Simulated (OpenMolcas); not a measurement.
# Ag⁵⁺ among point charges: CASSCF and CASPT2 levels and susceptibility, part 2 of 2

Aim: the splitting of the states of Ag⁵⁺ in the field of 6 point charges, its lowest levels with spin-orbit coupling and its magnetic susceptibility.

OpenMolcas 26.06; ANO-RCC-VDZP, DKH2, active space 6 electrons in 5 orbitals (4d), orbitals: per spin and parity. Surroundings: 6 point charges of -1.7 e arranged as a tetragonal octahedron (D4h), 1.77 Å from the ion, with the axial distance 1.929 Å.

## 7. CASPT2: IPEA 0.25, imaginary shift 0.1 (closed shells correlated: 4s 4p)

a.inp reads:

```
>>> COPY JOB001 $Project.JobIph
&CASPT2
Multistate=5 1 2 3 4 5
NoMult
Frozen=8 6
IPEA=0.25
Imaginary=0.1
MaxIter=60
WThr=0.0 0.3 0.05
PrWF=0.5
NoMix
>>> COPY JOB002 $Project.JobIph
&CASPT2
Multistate=45 1 2 3 4 5 6 7 8 9 10 11 12 13 14 15 16 17 18 19 20 21 22
23 24 25 26 27 28 29 30 31 32 33 34 35 36 37 38 39 40 41 42 43 44 45
NoMult
Frozen=8 6
IPEA=0.25
Imaginary=0.1
MaxIter=60
WThr=0.0 0.3 0.05
PrWF=0.5
NoMix
>>> COPY JOB003 $Project.JobIph
&CASPT2
Multistate=50 1 2 3 4 5 6 7 8 9 10 11 12 13 14 15 16 17 18 19 20 21 22
23 24 25 26 27 28 29 30 31 32 33 34 35 36 37 38 39 40 41 42 43 44 45 46
47 48 49 50
NoMult
Frozen=8 6
IPEA=0.25
Imaginary=0.1
MaxIter=60
WThr=0.0 0.3 0.05
PrWF=0.5
NoMix
```

The log of the run:

```text
Orbital specifications:
      -----------------------

      Symmetry species                           1   2
                                                ag  au
      Frozen orbitals                            8   6
      Inactive orbitals                          1   3
      Active orbitals                            5   0
      Secondary orbitals                         7  13
      Deleted orbitals                           0   0
      Number of basis functions                 21  22
Type of calculation                        SS-CASPT2
      Fock operator                              state-specific
      IPEA shift                                 0.25
      Real shift                                 0.00
      Imaginary shift                            0.10
      The input orbitals will be transformed to quasi-canonical
Reference energy:       -5320.3103587250
      E2 (Non-variational):      -0.2122332779
      Shift correction:          -0.0000621257
      E2 (Variational):          -0.2122954036
      Total energy:           -5320.5226541285
      Residual norm:              0.0000000464
      Reference weight:           0.96601
      Contributions to the CASPT2 correlation energy
      Active & Virtual Only:         -0.0597093890
      One Inactive Excited:          -0.1051896143
      Two Inactive Excited:          -0.0473342746
Reference energy:       -5320.3103587250
      E2 (Non-variational):      -0.2122332779
      Shift correction:          -0.0000621257
      E2 (Variational):          -0.2122954036
      Total energy:           -5320.5226541285
      Residual norm:              0.0000000464
      Reference weight:           0.96601
      Contributions to the CASPT2 correlation energy
      Active & Virtual Only:         -0.0597093890
      One Inactive Excited:          -0.1051896143
      Two Inactive Excited:          -0.0473342746
::    CASPT2 Root  1     Total energy:  -5320.52265413
::    CASPT2 Root  2     Total energy:  -5320.52265413
::    CASPT2 Root  3     Total energy:  -5320.51177054
::    CASPT2 Root  4     Total energy:  -5320.49895045
::    CASPT2 Root  5     Total energy:  -5320.47748767
Orbital specifications:
      -----------------------

      Symmetry species                           1   2
                                                ag  au
      Frozen orbitals                            8   6
      Inactive orbitals                          1   3
      Active orbitals                            5   0
      Secondary orbitals                         7  13
      Deleted orbitals                           0   0
      Number of basis functions                 21  22
Type of calculation                        SS-CASPT2
      Fock operator                              state-specific
      IPEA shift                                 0.25
      Real shift                                 0.00
      Imaginary shift                            0.10
      The input orbitals will be transformed to quasi-canonical
Reference energy:       -5320.2235819735
      E2 (Non-variational):      -0.2162615952
      Shift correction:          -0.0000610056
      E2 (Variational):          -0.2163226008
      Total energy:           -5320.4399045743
      Residual norm:              0.0000003773
      Reference weight:           0.96590
      Contributions to the CASPT2 correlation energy
      Active & Virtual Only:         -0.0598609520
      One Inactive Excited:          -0.1083644065
      Two Inactive Excited:          -0.0480362368
Reference energy:       -5320.2235819735
      E2 (Non-variational):      -0.2162615955
      Shift correction:          -0.0000610056
      E2 (Variational):          -0.2163226011
      Total energy:           -5320.4399045746
      Residual norm:              0.0000003773
      Reference weight:           0.96590
      Contributions to the CASPT2 correlation energy
      Active & Virtual Only:         -0.0598609515
      One Inactive Excited:          -0.1083644062
      Two Inactive Excited:          -0.0480362378
::    CASPT2 Root  1     Total energy:  -5320.43990457
::    CASPT2 Root  2     Total energy:  -5320.43990457
::    CASPT2 Root  3     Total energy:  -5320.43232935
::    CASPT2 Root  4     Total energy:  -5320.43218605
::    CASPT2 Root  5     Total energy:  -5320.42247699
::    CASPT2 Root  6     Total energy:  -5320.42247699
::    CASPT2 Root  7     Total energy:  -5320.41827151
::    CASPT2 Root  8     Total energy:  -5320.41655277
::    CASPT2 Root  9     Total energy:  -5320.41655277
::    CASPT2 Root 10     Total energy:  -5320.40877082
::    CASPT2 Root 11     Total energy:  -5320.40934331
::    CASPT2 Root 12     Total energy:  -5320.40934331
::    CASPT2 Root 13     Total energy:  -5320.40111224
::    CASPT2 Root 14     Total energy:  -5320.40222281
::    CASPT2 Root 15     Total energy:  -5320.40634746
::    CASPT2 Root 16     Total energy:  -5320.40002084
::    CASPT2 Root 17     Total energy:  -5320.40002084
::    CASPT2 Root 18     Total energy:  -5320.38781093
::    CASPT2 Root 19     Total energy:  -5320.38781093
::    CASPT2 Root 20     Total energy:  -5320.39267281
::    CASPT2 Root 21     Total energy:  -5320.38905575
::    CASPT2 Root 22     Total energy:  -5320.38905575
::    CASPT2 Root 23     Total energy:  -5320.38913392
::    CASPT2 Root 24     Total energy:  -5320.38399789
::    CASPT2 Root 25     Total energy:  -5320.37397050
::    CASPT2 Root 26     Total energy:  -5320.37061652
::    CASPT2 Root 27     Total energy:  -5320.36985838
::    CASPT2 Root 28     Total energy:  -5320.36055706
::    CASPT2 Root 29     Total energy:  -5320.36053165
::    CASPT2 Root 30     Total energy:  -5320.36053165
Orbital specifications:
      -----------------------

      Symmetry species                           1   2
                                                ag  au
      Frozen orbitals                            8   6
      Inactive orbitals                          1   3
      Active orbitals                            5   0
      Secondary orbitals                         7  13
      Deleted orbitals                           0   0
      Number of basis functions                 21  22
Type of calculation                        SS-CASPT2
      Fock operator                              state-specific
      IPEA shift                                 0.25
      Real shift                                 0.00
      Imaginary shift                            0.10
      The input orbitals will be transformed to quasi-canonical
Reference energy:       -5320.1924615145
      E2 (Non-variational):      -0.2137643804
      Shift correction:          -0.0000576720
      E2 (Variational):          -0.2138220524
      Total energy:           -5320.4062835669
      Residual norm:              0.0000001446
      Reference weight:           0.96698
      Contributions to the CASPT2 correlation energy
      Active & Virtual Only:         -0.0591822465
      One Inactive Excited:          -0.1065935208
      Two Inactive Excited:          -0.0479886130
Reference energy:       -5320.1745725358
      E2 (Non-variational):      -0.2165091938
      Shift correction:          -0.0000615942
      E2 (Variational):          -0.2165707880
      Total energy:           -5320.3911433239
      Residual norm:              0.0000002684
      Reference weight:           0.96574
      Contributions to the CASPT2 correlation energy
      Active & Virtual Only:         -0.0587362965
      One Inactive Excited:          -0.1125097568
      Two Inactive Excited:          -0.0452631405
::    CASPT2 Root  1     Total energy:  -5320.40628357
::    CASPT2 Root  2     Total energy:  -5320.39114332
::    CASPT2 Root  3     Total energy:  -5320.39114332
::    CASPT2 Root  4     Total energy:  -5320.38488290
::    CASPT2 Root  5     Total energy:  -5320.37093271
::    CASPT2 Root  6     Total energy:  -5320.37093271
::    CASPT2 Root  7     Total energy:  -5320.37039435
::    CASPT2 Root  8     Total energy:  -5320.36968379
::    CASPT2 Root  9     Total energy:  -5320.36569991
::    CASPT2 Root 10     Total energy:  -5320.36077761
::    CASPT2 Root 11     Total energy:  -5320.35588583
::    CASPT2 Root 12     Total energy:  -5320.35588583
::    CASPT2 Root 13     Total energy:  -5320.35410958
::    CASPT2 Root 14     Total energy:  -5320.35099410
::    CASPT2 Root 15     Total energy:  -5320.34746630
::    CASPT2 Root 16     Total energy:  -5320.34253233
::    CASPT2 Root 17     Total energy:  -5320.34253233
::    CASPT2 Root 18     Total energy:  -5320.33556290
::    CASPT2 Root 19     Total energy:  -5320.34300463
::    CASPT2 Root 20     Total energy:  -5320.33493871
::    CASPT2 Root 21     Total energy:  -5320.33437882
::    CASPT2 Root 22     Total energy:  -5320.33437882
::    CASPT2 Root 23     Total energy:  -5320.33332549
::    CASPT2 Root 24     Total energy:  -5320.33351800
::    CASPT2 Root 25     Total energy:  -5320.33351799
::    CASPT2 Root 26     Total energy:  -5320.31722615
::    CASPT2 Root 27     Total energy:  -5320.31465311
::    CASPT2 Root 28     Total energy:  -5320.30722351
::    CASPT2 Root 29     Total energy:  -5320.29927605
::    CASPT2 Root 30     Total energy:  -5320.29927605
```

This run took 5 s in all on 1 thread of Arm Neoverse V2, shared host.

SS-CASPT2: lowest energy less the reference's lowest, -0.2123 hartree; reference weights 0.958 to 0.967.

Spin-free states, with their symmetry labels:

```
state  degeneracy  E (cm-1)  free-ion L (%)
   5E           2         0         D (100)
  5B2           1      2389         D (100)
  5A1           1      5202         D (100)
  5B1           1      9913         D (100)
   3E           2     18161          H (59)
  3A2           1     19824          H (63)
  3B2           1     19855          H (53)
   3E           2     21986          H (83)
  3A2           1     22909          H (60)
   3E           2     23287          H (66)
   3E           2     24869          G (57)
  3B1           1     24994          H (61)
  3A2           1     25526          P (54)
  1A1           1     25540          G (48)
  3B2           1     26432          G (48)
  3A1           1     26675          H (92)
   3E           2     26915          G (39)
  3B1           1     28528          F (84)
   1E           2     28863          I (64)
  3B2           1     29304          F (78)
   3E           2     29321          F (59)
   3E           2     29595          H (42)
  1A2           1     30237          I (70)
  3A1           1     30432          G (95)
```

With spin-orbit coupling:

```json
{"E (cm-1)": "0", "Degeneracy": "1", "Label": "B2", "2S+1": "5", "g": ""}
{"E (cm-1)": "56", "Degeneracy": "2", "Label": "E", "2S+1": "5", "g": "0.00 0.00 8.72"}
{"E (cm-1)": "230", "Degeneracy": "1", "Label": "B1", "2S+1": "5", "g": ""}
{"E (cm-1)": "450", "Degeneracy": "2", "Label": "E", "2S+1": "5", "g": "0.00 0.00 1.35"}
{"E (cm-1)": "610", "Degeneracy": "1", "Label": "A1", "2S+1": "5", "g": ""}
{"E (cm-1)": "2050", "Degeneracy": "1", "Label": "A2", "2S+1": "5", "g": ""}
{"E (cm-1)": "2500", "Degeneracy": "2", "Label": "E", "2S+1": "5", "g": "0.00 0.00 5.41"}
{"E (cm-1)": "3020", "Degeneracy": "1", "Label": "A1", "2S+1": "5", "g": ""}
{"E (cm-1)": "3140", "Degeneracy": "1", "Label": "A2", "2S+1": "5", "g": ""}
{"E (cm-1)": "4210", "Degeneracy": "2", "Label": "E", "2S+1": "5", "g": "0.00 0.00 5.13"}
{"E (cm-1)": "4460", "Degeneracy": "1", "Label": "B2", "2S+1": "5", "g": ""}
{"E (cm-1)": "7080", "Degeneracy": "1", "Label": "B1", "2S+1": "5", "g": ""}
{"E (cm-1)": "7090", "Degeneracy": "1", "Label": "B2", "2S+1": "5", "g": ""}
{"E (cm-1)": "7440", "Degeneracy": "2", "Label": "E", "2S+1": "5", "g": "0.00 0.00 3.90"}
{"E (cm-1)": "7500", "Degeneracy": "1", "Label": "A1", "2S+1": "5", "g": ""}
{"E (cm-1)": "11540", "Degeneracy": "1", "Label": "B1", "2S+1": "5", "g": ""}
{"E (cm-1)": "11640", "Degeneracy": "2", "Label": "E", "2S+1": "5", "g": "0.00 0.00 2.73"}
{"E (cm-1)": "11870", "Degeneracy": "1", "Label": "A1", "2S+1": "5", "g": ""}
{"E (cm-1)": "11910", "Degeneracy": "1", "Label": "A2", "2S+1": "5", "g": ""}
{"E (cm-1)": "17810", "Degeneracy": "1", "Label": "B1", "2S+1": "3", "g": ""}
{"E (cm-1)": "18000", "Degeneracy": "1", "Label": "A1", "2S+1": "3", "g": ""}
{"E (cm-1)": "18650", "Degeneracy": "2", "Label": "E", "2S+1": "3", "g": "0.00 0.00 1.40"}
{"E (cm-1)": "18660", "Degeneracy": "1", "Label": "B2", "2S+1": "3", "g": ""}
{"E (cm-1)": "19880", "Degeneracy": "1", "Label": "A1", "2S+1": "3", "g": ""}
```

Powder χT (cm³ K/mol): 0.15 at 2 K, 0.38 at 5 K, 0.77 at 10 K, 1.55 at 20 K, 3.01 at 50 K, 3.76 at 100 K, 4.07 at 150 K, 4.24 at 200 K, 4.36 at 250 K, 4.44 at 300 K.

## 8. The methods side by side

A. CASSCF
B. SS-CASPT2, IPEA 0.25, imaginary shift 0.1 (closed shells correlated: 4s 4p)

```
method  ground state  first state of that spin (cm-1)  first gap with spin-orbit (cm-1)  χT at 300 K
     A            5E                         5B2 2355                              59.9         4.48
     B            5E                         5B2 2389                              55.7         4.44
```

## 9. Summary of results

This closing draws on all 2 parts.

```
                                            quantity                                                                        value
                                              method  SS-CASPT2, IPEA 0.25, imaginary shift 0.1 (closed shells correlated: 4s 4p)
                              spin-free ground state                                               5E, 2-fold in its orbital part
first state of the same spin within the active space                                                             5B2 at 2390 cm⁻¹
                                        lowest level                                                                    1-fold B2
                                          next level                                                                    55.7 cm⁻¹
                                         χT at 300 K                                                               4.44 cm³ K/mol
                           effective moment at 300 K                                                                      5.96 μB
```

Cost by method:

```
                                              method  time of its own steps  time with the reference
                                           A. CASSCF                   19 s                     19 s
B. SS-CASPT2, IPEA 0.25, imaginary shift 0.1, +4s 4p                    5 s                     24 s
```

Times are of one thread on a shared host.

The spin-free ground state (5E) comes to 100 % from free-ion D terms and keeps the highest spin of the shell. χT at 300 K is 4.44, against 3.01 cm³ K/mol for the spin alone, so orbital moment adds to it. An active space of the d shell alone favours high spin; real ions in strong fields can be low spin. The field of point charges can differ much from that of real complexes. With metal d orbitals alone active, the gaps between spin states are rough; where two lie within a few thousand cm-1, their order is open. Point charges carry no covalency, so the field is a model and not that of real ligands.
